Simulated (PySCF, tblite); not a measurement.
**C₆H₁₀F₂GeO: geometry, infrared bands and NMR shifts**

Wanted: the infrared bands and NMR shifts of C₆H₁₀F₂GeO (`C=C(/C=[CH]\[GeH3])O[C@H](F)CF`), by calculation.

Programs: tblite 0.8.0 and PySCF 2.14.0, with density-fitted response routines of our own. Each step states its level of theory. These are calculated values for one molecule in the gas phase, unless marked as measured. Atoms count from 0, in the outputs and in this text.

**1. The starting structure**

20 atoms, charge 0, multiplicity 1; geometry from: force field or distance geometry start.

Bonds of the start (Å): C0–C1 1.35, C1–C2 1.46, C2–C3 1.36, C3–Ge4 1.92, C1–O5 1.40, O5–C6 1.43, C6–F7 1.39, C6–C8 1.53, C8–F9 1.38, C0–H10 1.09, C0–H11 1.07, C2–H12 1.09, C3–H13 1.08, Ge4–H14 1.55, Ge4–H15 1.56, Ge4–H16 1.55, C6–H17 1.12, C8–H18 1.10, C8–H19 1.11.

**2. Geometry optimisation with GFN2-xTB**

What the job is given:

```
{"job": {"kind": "relax", "xc": "GFN2-xTB", "basis": "xTB"}, "charge": 0, "multiplicity": 1}
C     -0.419600    -2.036500     0.766400
C     -0.743000    -0.829100     0.247700
C     -1.884500    -0.741800    -0.662800
C     -2.118000     0.260400    -1.548600
Ge    -0.943900     1.745700    -1.866600
O     -0.036100     0.330700     0.604400
C      1.187300     0.397700     1.348200
F      1.411200     1.713700     1.726600
C      2.365900    -0.080600     0.499700
F      3.530600     0.016700     1.227700
H     -0.996000    -2.918300     0.491500
H      0.382300    -2.175700     1.464100
H     -2.618900    -1.547600    -0.645300
H     -2.997600     0.195600    -2.164100
H      0.465100     1.230200    -2.239200
H     -0.861000     2.646000    -0.600600
H     -1.503400     2.589000    -3.047000
H      1.108100    -0.213200     2.281500
H      2.217800    -1.129100     0.192400
H      2.448700     0.556600    -0.404600
```

Launch:

```bash
$ OMP_NUM_THREADS=1 python probes_run.py task.json out
```

One launch serves the whole session: the jobs run in the order shown.

The log of the run:

```text
step      E/eV     max force
  0    -906.79115    1.753
  1    -906.91606    1.275
  2    -907.00825    0.679
  3    -907.08420    0.532
  4    -907.11444    0.459
  5    -907.15364    0.400
  6    -907.17095    0.401
  7    -907.19216    0.472
  8    -907.20904    0.530
  9    -907.22556    0.286
 10    -907.23740    0.236
 11    -907.24834    0.244
 12    -907.25852    0.273
 13    -907.26755    0.252
 14    -907.27511    0.201
 15    -907.28155    0.170
 16    -907.28773    0.199
 17    -907.29342    0.202
 18    -907.29780    0.178
 19    -907.30145    0.140
 20    -907.30553    0.178
 21    -907.31064    0.176
 22    -907.31604    0.163
 23    -907.32004    0.119
 24    -907.32244    0.091
 25    -907.32431    0.089
 26    -907.32647    0.114
 27    -907.32884    0.125
 28    -907.33100    0.100
 29    -907.33300    0.098
 30    -907.33535    0.130
 31    -907.33827    0.146
 32    -907.34111    0.129
 33    -907.34314    0.090
 34    -907.34452    0.075
 35    -907.34564    0.093
 36    -907.34657    0.079
 37    -907.34725    0.065
 38    -907.34777    0.048
 39    -907.34831    0.059
 40    -907.34895    0.063
 41    -907.34962    0.071
 42    -907.35021    0.069
 43    -907.35072    0.064
 44    -907.35122    0.054
 45    -907.35179    0.054
 46    -907.35244    0.067
 47    -907.35325    0.063
 48    -907.35426    0.077
 49    -907.35544    0.087
 50    -907.35665    0.084
 51    -907.35759    0.110
 52    -907.35864    0.103
 53    -907.35961    0.084
 54    -907.36103    0.061
 55    -907.36156    0.054
 56    -907.36256    0.065
 57    -907.36332    0.060
 58    -907.36417    0.066
 59    -907.36474    0.073
 60    -907.36527    0.050
 61    -907.36568    0.035
 62    -907.36597    0.034
 63    -907.36613    0.033
 64    -907.36638    0.031
 65    -907.36655    0.036
 66    -907.36672    0.030
 67    -907.36685    0.025
 68    -907.36696    0.022
 69    -907.36704    0.019
 70    -907.36710    0.017
 71    -907.36717    0.018
 72    -907.36724    0.018
 73    -907.36730    0.016
 74    -907.36736    0.020
 75    -907.36741    0.014
 76    -907.36747    0.021
 77    -907.36756    0.019
 78    -907.36760    0.015
 79    -907.36764    0.013
 80    -907.36768    0.013
 81    -907.36775    0.019
 82    -907.36784    0.022
 83    -907.36793    0.020
 84    -907.36801    0.022
 85    -907.36808    0.019
 86    -907.36816    0.026
 87    -907.36827    0.031
 88    -907.36843    0.044
 89    -907.36865    0.050
 90    -907.36892    0.042
 91    -907.36919    0.047
 92    -907.36941    0.039
 93    -907.36958    0.029
 94    -907.36973    0.032
 95    -907.36994    0.039
 96    -907.37026    0.047
 97    -907.37078    0.056
 98    -907.37114    0.069
 99    -907.37163    0.072
100    -907.37219    0.076
101    -907.37269    0.094
102    -907.37310    0.053
103    -907.37333    0.049
104    -907.37349    0.047
105    -907.37360    0.036
106    -907.37380    0.038
107    -907.37398    0.036
108    -907.37416    0.036
109    -907.37433    0.032
110    -907.37452    0.036
111    -907.37478    0.043
112    -907.37495    0.037
113    -907.37513    0.035
114    -907.37529    0.038
115    -907.37547    0.043
116    -907.37563    0.043
117    -907.37580    0.042
118    -907.37595    0.031
119    -907.37618    0.036
120    -907.37642    0.041
121    -907.37678    0.055
122    -907.37713    0.051
123    -907.37741    0.040
124    -907.37763    0.039
125    -907.37772    0.083
126    -907.37797    0.070
127    -907.37823    0.045
128    -907.37857    0.040
129    -907.37873    0.039
130    -907.37894    0.029
131    -907.37906    0.021
132    -907.37915    0.022
133    -907.37927    0.019
134    -907.37941    0.023
135    -907.37948    0.020
136    -907.37957    0.017
137    -907.37963    0.015
138    -907.37969    0.023
139    -907.37974    0.019
140    -907.37982    0.022
141    -907.37987    0.019
142    -907.37992    0.015
143    -907.37997    0.014
144    -907.38001    0.014
145    -907.38006    0.015
146    -907.38011    0.014
147    -907.38017    0.015
148    -907.38022    0.017
149    -907.38028    0.018
150    -907.38033    0.017
151    -907.38040    0.019
152    -907.38049    0.021
153    -907.38060    0.021
154    -907.38071    0.023
155    -907.38083    0.026
156    -907.38095    0.028
157    -907.38108    0.024
158    -907.38123    0.019
159    -907.38135    0.018
160    -907.38145    0.016
161    -907.38151    0.022
162    -907.38156    0.020
163    -907.38162    0.020
164    -907.38168    0.016
165    -907.38173    0.026
166    -907.38178    0.014
167    -907.38182    0.013
168    -907.38185    0.014
169    -907.38188    0.013
170    -907.38192    0.011
171    -907.38196    0.014
172    -907.38199    0.012
173    -907.38201    0.011
174    -907.38202    0.007
```

The steps of the relaxation: (not every step is listed)

| step | energy from step 0 (eV) | largest force (eV/Å) |
| --- | --- | --- |
| 0 | 0.0000 | 1.7532 |
| 1 | -0.1249 | 1.2752 |
| 2 | -0.2171 | 0.6788 |
| 3 | -0.2930 | 0.5320 |
| 4 | -0.3233 | 0.4591 |
| 5 | -0.3625 | 0.4000 |
| 6 | -0.3798 | 0.4012 |
| 7 | -0.4010 | 0.4723 |
| 8 | -0.4179 | 0.5295 |
| 24 | -0.5313 | 0.0906 |
| 40 | -0.5578 | 0.0630 |
| 56 | -0.5714 | 0.0647 |
| 72 | -0.5761 | 0.0178 |
| 88 | -0.5773 | 0.0443 |
| 104 | -0.5823 | 0.0471 |
| 120 | -0.5853 | 0.0412 |
| 136 | -0.5884 | 0.0168 |
| 152 | -0.5893 | 0.0213 |
| 168 | -0.5907 | 0.0139 |
| 169 | -0.5907 | 0.0132 |
| 170 | -0.5908 | 0.0114 |
| 171 | -0.5908 | 0.0142 |
| 172 | -0.5908 | 0.0121 |
| 173 | -0.5909 | 0.0114 |
| 174 | -0.5909 | 0.0071 |

Distances of close pairs at the start and the end, largest changes first:

| bond | before (Å) | after (Å) | change (Å) |
| --- | --- | --- | --- |
| Ge4–H15 | 1.556 | 1.487 | -0.069 |
| Ge4–H14 | 1.546 | 1.491 | -0.055 |
| O5–C6 | 1.433 | 1.380 | -0.053 |
| Ge4–H16 | 1.555 | 1.507 | -0.048 |
| C3–Ge4 | 1.920 | 1.951 | +0.031 |
| C1–O5 | 1.404 | 1.374 | -0.030 |
| C2–C3 | 1.358 | 1.332 | -0.025 |
| C6–F7 | 1.388 | 1.367 | -0.021 |

The final coordinates are the input of the step that follows.

**3. Infrared spectrum with GFN2-xTB**

What the job is given:

```
{"job": {"kind": "ir", "xc": "GFN2-xTB", "basis": "xTB"}, "charge": 0, "multiplicity": 1}
C     -0.400045    -1.921111     1.010317
C     -0.653209    -0.902677     0.188582
C     -1.790000    -0.870213    -0.717742
C     -2.063421     0.152902    -1.526105
Ge    -1.062919     1.820861    -1.677869
O      0.115555     0.229497     0.063485
C      1.156059     0.476722     0.935668
F      1.325273     1.832716     0.902205
C      2.478035    -0.195062     0.523311
F      2.819394    -1.160353     1.430013
H     -1.069964    -2.759698     1.035100
H      0.449707    -1.971375     1.665436
H     -2.411157    -1.756613    -0.692657
H     -2.934888     0.063986    -2.161394
H      0.320216     1.630737    -2.201919
H     -1.046660     2.626300    -0.428235
H     -1.799890     2.634796    -2.710077
H      0.901073     0.211650     1.976256
H      2.378469    -0.677114    -0.453639
H      3.283225     0.544728     0.510773
```

The log of the run:

```text
mode    cm-1     km/mol
  1      11.4      6.51
  2      34.7      3.77
  3      49.3      0.34
  4      75.0      0.48
  5      94.5      4.29
  6     192.1      6.18
  7     232.9      1.73
  8     245.0      1.48
  9     284.6      0.64
 10     321.4      7.14
 11     380.1      1.70
 12     409.5     20.38
 13     477.7     23.03
 14     482.7     39.97
 15     515.1     11.25
 16     554.3     42.97
 17     575.0     69.98
 18     581.5     30.40
 19     680.3     21.03
 20     700.2     62.29
 21     780.2    223.40
 22     780.8    143.96
 23     846.5     22.84
 24     865.7    163.07
 25     884.4     10.87
 26     898.9    107.22
 27     926.0     21.32
 28     932.9      0.04
 29     978.1     23.35
 30    1005.0     24.98
 31    1060.7    119.33
 32    1072.7     84.84
 33    1120.0     69.82
 34    1166.3     49.71
 35    1194.6     30.70
 36    1254.5     32.66
 37    1263.4     68.14
 38    1269.3      0.57
 39    1319.6     26.53
 40    1328.4      5.72
 41    1414.3      6.01
 42    1415.8      1.59
 43    1628.1     12.20
 44    1669.9     81.46
 45    1957.2    327.78
 46    2051.9    352.46
 47    2107.0    403.93
 48    2855.9     17.89
 49    2970.1     12.38
 50    2976.3      4.17
 51    3034.4     19.51
 52    3049.5     57.44
 53    3141.8      0.83
 54    3169.4     15.07
```

The strongest bands and the atoms that carry them (share of the mass-weighted mode):

| cm⁻¹ | km/mol | atoms |
| --- | --- | --- |
| 780 | 223.4 | H15 29 %, H14 22 %, H16 14 %, H13 11 % |
| 781 | 144.0 | H13 24 %, H14 16 %, C2 11 %, H12 10 % |
| 866 | 163.1 | H15 32 %, H14 31 %, H16 25 % |
| 899 | 107.2 | H16 48 %, H14 25 %, H15 25 % |
| 1061 | 119.3 | C8 37 %, F9 27 %, C6 17 % |
| 1957 | 327.8 | H16 85 % |
| 2052 | 352.5 | H14 71 %, H15 15 %, H16 13 % |
| 2107 | 403.9 | H15 79 %, H14 19 % |

**4. Nuclear shieldings: PBE0/pcSseg-1**

The job, as its differences from that of step 3:

```diff
@@ -1,2 +1,2 @@
-{"job": {"kind": "ir", "xc": "GFN2-xTB", "basis": "xTB"}, "charge": 0, "multiplicity": 1}
+{"job": {"kind": "nmr", "xc": "PBE0", "basis": "pcSseg-1"}, "charge": 0, "multiplicity": 1}
 C     -0.400045    -1.921111     1.010317
```

Level: GIAO PBE0/pcSseg-1 NMR shielding, non-relativistic, gas phase.

The log of the run:

```text
coarse grid: 79000 points
cycle   1  E = -2585.2627623357  dE =  7.510e-01  |g| = 1.155e+00  |ddm| = 4.116e+00
cycle   2  E = -2585.1564303895  dE =  1.063e-01  |g| = 1.386e+00  |ddm| = 1.348e+00
cycle   3  E = -2585.4084665600  dE = -2.520e-01  |g| = 1.709e-01  |ddm| = 8.546e-01
cycle   4  E = -2585.4123797509  dE = -3.913e-03  |g| = 7.123e-02  |ddm| = 1.310e-01
cycle   5  E = -2585.4131372119  dE = -7.575e-04  |g| = 2.025e-02  |ddm| = 6.753e-02
cycle   6  E = -2585.4132407686  dE = -1.036e-04  |g| = 5.984e-03  |ddm| = 2.223e-02
cycle   7  E = -2585.4132478238  dE = -7.055e-06  |g| = 9.438e-04  |ddm| = 4.718e-03
final grid: 168424 points
cycle   8  E = -2585.4132458549  dE = -8.643e-08  |g| = 1.224e-03  |ddm| = 4.031e-03
cycle   9  E = -2585.4132454594  dE =  3.955e-07  |g| = 1.902e-03  |ddm| = 2.042e-03
cycle  10  E = -2585.4132461220  dE = -6.626e-07  |g| = 1.929e-04  |ddm| = 1.348e-03
cycle  11  E = -2585.4132461312  dE = -9.140e-09  |g| = 3.350e-05  |ddm| = 2.104e-04
cycle  12  E = -2585.4132461314  dE = -1.792e-10  |g| = 1.023e-05  |ddm| = 2.708e-05
converged SCF energy = -2585.4132461314

GIAO shielding tensors (ppm)
atom      isotropic    diamagn.    paramagn.     s11        s22        s33       span
  0 C       90.216     256.726    -166.510     10.300     95.733    164.614    154.314
  1 C       23.122     252.569    -229.447    -82.664     52.375     99.654    182.318
  2 C       39.864     254.938    -215.073    -77.705     59.736    137.562    215.267
  3 C       50.425     259.201    -208.776    -61.646     37.156    175.764    237.410
  4 Ge    1576.207    2754.826   -1178.619   1521.342   1543.816   1663.463    142.121
  5 O      164.500     409.982    -245.482    105.956    159.309    228.234    122.277
  6 C       70.779     238.966    -168.187     54.664     69.331     88.341     33.678
  7 F      325.649     474.074    -148.425    230.354    346.945    399.648    169.294
  8 C       93.901     246.633    -152.732     67.653     79.530    134.520     66.867
  9 F      424.889     470.816     -45.926    382.000    402.368    490.301    108.301
 10 H       27.177      31.035      -3.858     24.758     26.431     30.341      5.583
 11 H       27.309      32.445      -5.136     23.772     26.745     31.411      7.640
 12 H       24.766      31.222      -6.456     22.379     23.413     28.506      6.127
 13 H       25.240      29.785      -4.544     22.947     24.518     28.257      5.309
 14 H       27.588      30.411      -2.823     20.434     24.867     37.462     17.028
 15 H       27.436      30.057      -2.622     20.174     24.753     37.380     17.206
 16 H       28.033      28.975      -0.942     20.890     22.699     40.509     19.619
 17 H       25.476      30.867      -5.390     22.867     26.599     26.963      4.096
 18 H       26.699      30.710      -4.011     23.283     27.631     29.183      5.900
 19 H       26.387      28.137      -1.750     22.069     28.052     29.041      6.971
```

Run time: 63 s. Hardware: 1 thread of Arm Neoverse V1, shared host; peak memory 1.1 GiB.

Shifts follow as δ = σ(reference) − σ, with reference shieldings (ppm) from runs at the same level and on the same kind of geometry: 1H TMS 31.72, 13C TMS 186.9, 19F CFCl3 170.9, 17O H2O 336.1, 73Ge GeMe4 1331. The references are single molecules in the gas phase, so shifts against H2O, NH3, PH3, H3PO4 or CFCl3 are not on the usual liquid scales and can be off by tens of ppm. Atoms listed in one row are averaged.

| atoms | environment | σ (ppm) | δ (ppm) |
| --- | --- | --- | --- |
| C1 | alkene carbon bearing oxygen | 23.1 | 163.8 |
| C2 | alkene CH | 39.9 | 147.1 |
| C3 | alkene CH | 50.4 | 136.5 |
| C6 | sp3 CH bonded to F and O | 70.8 | 116.1 |
| C0 | β carbon of an enol-ether or enamine type C=C | 90.2 | 96.7 |
| C8 | sp3 CH2 bonded to F | 93.9 | 93.0 |
| H12 | hydrogen on an alkene CH | 24.77 | 6.95 |
| H13 | hydrogen on an alkene CH | 25.24 | 6.48 |
| H17 | hydrogen on an sp3 CH bonded to F and O | 25.48 | 6.24 |
| H19 | hydrogen on an sp3 CH2 bonded to F | 26.39 | 5.33 |
| H18 | hydrogen on an sp3 CH2 bonded to F | 26.70 | 5.02 |
| H10 | hydrogen on a β carbon of an enol-ether or enamine type C=C | 27.18 | 4.54 |
| H11 | hydrogen on a β carbon of an enol-ether or enamine type C=C | 27.31 | 4.41 |
| H14, H15, H16 | hydrogen on a germanium bonded to C | 27.69 | 4.03 |
| Ge4 | germanium bonded to C, 3 H | 1576 | -245 |
| O5 | ether oxygen | 164.5 | 171.6 |
| F7 | fluorine on an sp3 carbon | 325.6 | -154.7 |
| F9 | fluorine on an sp3 carbon | 424.9 | -253.9 |

The run also stored atomic charges by several schemes (e):

| atoms | Mulliken | IAO | Hirshfeld | ESP fit |
| --- | --- | --- | --- | --- |
| C0 | -0.14 | -0.40 | -0.14 | -0.65 |
| C1 | 0.11 | 0.19 | 0.07 | 0.34 |
| C2 | -0.08 | -0.14 | -0.06 | -0.29 |
| C3 | -0.41 | -0.38 | -0.13 | -0.25 |
| Ge4 | 0.38 | 0.50 | 0.27 | 0.32 |
| O5 | -0.55 | -0.32 | -0.07 | -0.19 |
| C6 | 0.40 | 0.35 | 0.14 | 0.36 |
| F7 | -0.31 | -0.30 | -0.09 | -0.25 |
| C8 | 0.15 | 0.01 | 0.02 | 0.03 |
| F9 | -0.33 | -0.32 | -0.10 | -0.24 |

Mayer bond orders: C0–C1 1.82, C1–C2 1.08, C2–C3 1.83, C3–Ge4 0.84, C1–O5 0.95, O5–C6 0.90, C6–F7 0.93, C6–C8 0.98, C8–F9 0.89.

**5. Outcome**

```
                                                              quantity                                               value
                             strongest single infrared mode (GFN2-xTB)                               2107 cm⁻¹, 404 km/mol
                                          zero-point energy (GFN2-xTB)                                       87.6 kcal/mol
                                13C shifts against TMS (PBE0/pcSseg-1)          163.8, 147.1, 136.5, 116.1, 96.7, 93.0 ppm
1H shifts against TMS (PBE0/pcSseg-1, means over atoms taken as alike)  6.95, 6.48, 6.24, 5.33, 5.02, 4.54, 4.41, 4.03 ppm
                             73Ge shifts against GeMe4 (PBE0/pcSseg-1)                                            -245 ppm
                                17O shifts against H2O (PBE0/pcSseg-1)                                           171.6 ppm
                              19F shifts against CFCl3 (PBE0/pcSseg-1)                                  -154.7, -253.9 ppm
```

In words: Over 174 steps the energy fell by 0.591 eV; of the close pairs, Ge4–H15 changed most, 1.556 to 1.487 Å. All 54 modes are real, so the xTB geometry is a minimum. The strongest single mode, at 2107 cm⁻¹, moves mainly H15. GFN2-xTB is a fitted tight-binding method: band positions and strengths are rough. Its intensities can rank the bands wrongly. At PBE0/pcSseg-1: The widest tensor belongs to C3: span 237 ppm, with a paramagnetic part of -209 ppm. Spin-orbit coupling is left out, which matters for shieldings and couplings at and beside the heavy atoms.
